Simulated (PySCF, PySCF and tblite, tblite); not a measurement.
# C₅H₆F₃NO: conformers and averaged spectra, part 4 of 4

PySCF and tblite. Atoms count from 0.

## 15. Boltzmann average: properties at WP04/pcSseg-1 in tetrahydrofuran

Job settings and geometry (Å):

```
{"job": {"study": "conf", "smiles": "C=C(OC(F)(F)F)[C@H]1CN1", "search": {"seed": 8691, "n_embed": 90, "ff_keep": 18, "window": 3.0, "nmax": 9, "temps": [220, 260, 298.15, 340, 380], "t_ref": 298.15, "order": 0.001}, "level": {"nmr": {"xc": "WP04", "basis": "pcSseg-1", "solvent": "tetrahydrofuran"}, "sp": {"xc": "B3LYP", "basis": "def2-SVP", "solvent": "tetrahydrofuran"}}, "kind": "conf"}, "charge": 0, "multiplicity": 1}
C     -0.343404    -2.015467    -0.036729
C     -0.050316    -0.864980     0.539844
O      1.082394    -0.800934     1.393893
C      1.910339     0.210342     1.248799
F      3.054230    -0.059973     1.868931
F      1.469679     1.374155     1.772710
F      2.211920     0.496245    -0.029814
C     -0.831052     0.387533     0.400295
C     -0.817500     1.135286    -0.887904
N     -1.952447     0.334917    -0.508730
H      0.272672    -2.884882     0.096001
H     -1.231693    -2.085395    -0.635519
H     -0.912539     0.968068     1.317082
H     -0.873749     2.217188    -0.858764
H     -0.235569     0.732185    -1.705296
H     -2.760564     0.864656    -0.199696
```

Output:

```text
conformer  sym    E(xTB)   E(DFT)   G(298.15 K)  weight  dipole/D
    1     C1      0.000    0.000    0.103   0.3789    1.671
    2     C1      0.593    2.598    2.702   0.0047    2.702
    3     C1      0.881    0.894    0.826   0.1119    3.564
    4     C1      2.233    0.274    0.000   0.4509    2.767
    5     C1      2.519    1.540    1.261   0.0537    2.631

mean shielding (ppm) by class
class atoms           220 K      260 K   298.15 K      340 K      380 K
  0 C  0             70.658     70.835     70.991     71.146     71.281
  1 C  1              8.526      8.472      8.425       8.38      8.341
  2 O  2            158.188    157.885    157.616    157.348    157.116
  3 C  3             40.275     40.289       40.3     40.312     40.323
  4 F  4,5,6        237.855    237.899    237.937    237.973    238.004
  5 C  7            142.381    142.401    142.416    142.429    142.437
  6 C  8            142.529    142.408    142.304    142.202    142.116
  7 N  9            220.182    220.149    220.115    220.073    220.029
  8 H  10            26.809     26.815      26.82     26.825     26.829
  9 H  11            26.575     26.592     26.607     26.623     26.637
 10 H  12            29.279     29.282     29.285     29.288     29.292
 11 H  13            29.832     29.828     29.825     29.823     29.822
 12 H  14            30.145      30.15     30.154     30.156     30.158
 13 H  15            30.658     30.659      30.66     30.662     30.664
```

Wall time 2.9 min (1 thread of Intel Xeon 6975P-C, shared host). This counts the runs that the step sums up.

The search (ETKDG, MMFF94s, GFN2-xTB) embedded 90 structures, kept 14 distinct ones after the force field and 8 after xTB; 5 were carried on (window 3.0 kcal/mol at the search's own energies). Energies: B3LYP/def2-SVP in tetrahydrofuran with D3(BJ).

The conformers at 298 K:

```csv
no.,group,mirror pair,ΔE xTB,ΔE DFT,ΔG,weight (%),μ (D),C7–C1–O2–C3 (°),O2–C1–C7–N9 (°),"A, B, C (GHz)"
1,C1,no,0.00,0.00,0.10,37.9,1.67,179,30,"2.46, 0.90, 0.78"
2,C1,no,0.59,2.60,2.70,0.5,2.70,-179,-150,"3.25, 0.72, 0.69"
3,C1,no,0.88,0.89,0.83,11.2,3.56,-178,-167,"3.23, 0.72, 0.69"
4,C1,no,2.23,0.27,0.00,45.1,2.77,-48,178,"2.47, 0.98, 0.84"
5,C1,no,2.52,1.54,1.26,5.4,2.63,-48,176,"2.41, 1.00, 0.84"
```

Energies in kcal/mol. ΔG holds xTB vibrations and rotation, symmetry numbers and mirror pairs.

Weights (%) by temperature:

```csv
no.,220 K,260 K,298 K,340 K,380 K
4,48.5,46.7,45.1,43.4,42.0
1,41.1,39.4,37.9,36.4,35.2
3,7.5,9.5,11.2,12.7,13.9
5,2.8,4.1,5.4,6.7,7.8
2,0.1,0.3,0.5,0.8,1.1
```

Other ways of weighting, at the same temperature:

```csv
scheme,4,1,3,5,2,mean μ (D)
DFT free energy,45,38,11,5,0,2.43
"DFT energy, symmetry counted",32,52,11,4,1,2.29
DFT energy alone,32,52,11,4,1,2.29
"xTB energy, symmetry counted",1,61,14,1,23,2.19
xTB free energy,3,57,17,2,21,2.26
lowest conformer only,100,0,0,0,0,2.77
equal weights,20,20,20,20,20,2.67
conformers found from three starts alone,0,0,96,0,4,3.53
```

Shifts against references run at the same level (13C TMS 175.8, 1H TMS 31.98 ppm of shielding), by class of atoms, at 298 K:

```csv
atoms,environment,no. 4,no. 1,no. 3,average
C1,alkene carbon bearing oxygen,169.8,164.0,168.2,167.4
C3,CF3 carbon,135.6,135.5,135.1,135.5
C0,β carbon of an enol-ether or enamine type C=C,108.3,102.8,97.5,104.8
C8,aziridine ring carbon,36.4,28.9,36.4,33.5
C7,aziridine ring carbon,32.2,35.0,32.4,33.4
H11,hydrogen on a β carbon of an enol-ether or enamine type C=C,5.57,5.30,5.08,5.37
H10,hydrogen on a β carbon of an enol-ether or enamine type C=C,5.25,5.13,4.89,5.16
H12,hydrogen on an aziridine ring carbon,2.92,2.46,2.65,2.70
H13,hydrogen on an aziridine ring carbon,2.41,1.81,2.41,2.16
H14,hydrogen on an aziridine ring carbon,1.57,2.19,1.51,1.83
H15,hydrogen on an amine nitrogen,1.37,1.26,1.39,1.32
O2,ether oxygen,157.6 (σ),161.0 (σ),148.9 (σ),157.6 (σ)
"F4, F5, F6",fluorine of an OCF3 group,235.3 (σ),240.4 (σ),241.0 (σ),237.9 (σ)
N9,amine nitrogen,220.3 (σ),220.4 (σ),217.1 (σ),220.1 (σ)
```

Effective distances for nuclear Overhauser effects, ⟨r⁻⁶⟩^(−1/6) over all pairs of two classes (Å): H13···H14 1.82; H10···H11 1.84; H12···H13 2.51; H12···H15 2.55; H13···H15 2.56; H14···H15 2.60; H11···H12 2.81; H12···H14 3.11.

## 16. Outcome

The summary covers parts 1 to 4.

```
                                              quantity                                                value
                                            conformers  5; the first in weight is no. 4 (C1), 45 % at 298 K
                               root-mean-square dipole                                               2.52 D
averaged 13C shifts (WP04/pcSseg-1 in tetrahydrofuran)                  167.4, 135.5, 104.8, 33.5, 33.4 ppm
 averaged 1H shifts (WP04/pcSseg-1 in tetrahydrofuran)               5.37, 5.16, 2.70, 2.16, 1.83, 1.32 ppm
```

What this shows: At 298 K conformer 4 holds 45 % of the ensemble (49 % at 220 K, 42 % at 380 K). It is not the lowest in DFT energy (no. 1 is): thermal terms favour it. Among conformers over 5 %, C0 differs by 10.8 ppm, while the average moves by 0.6 ppm from 220 to 380 K. Protons on O, N, S or Se exchange and bind to solvent, so their values hold for the lone molecule only.
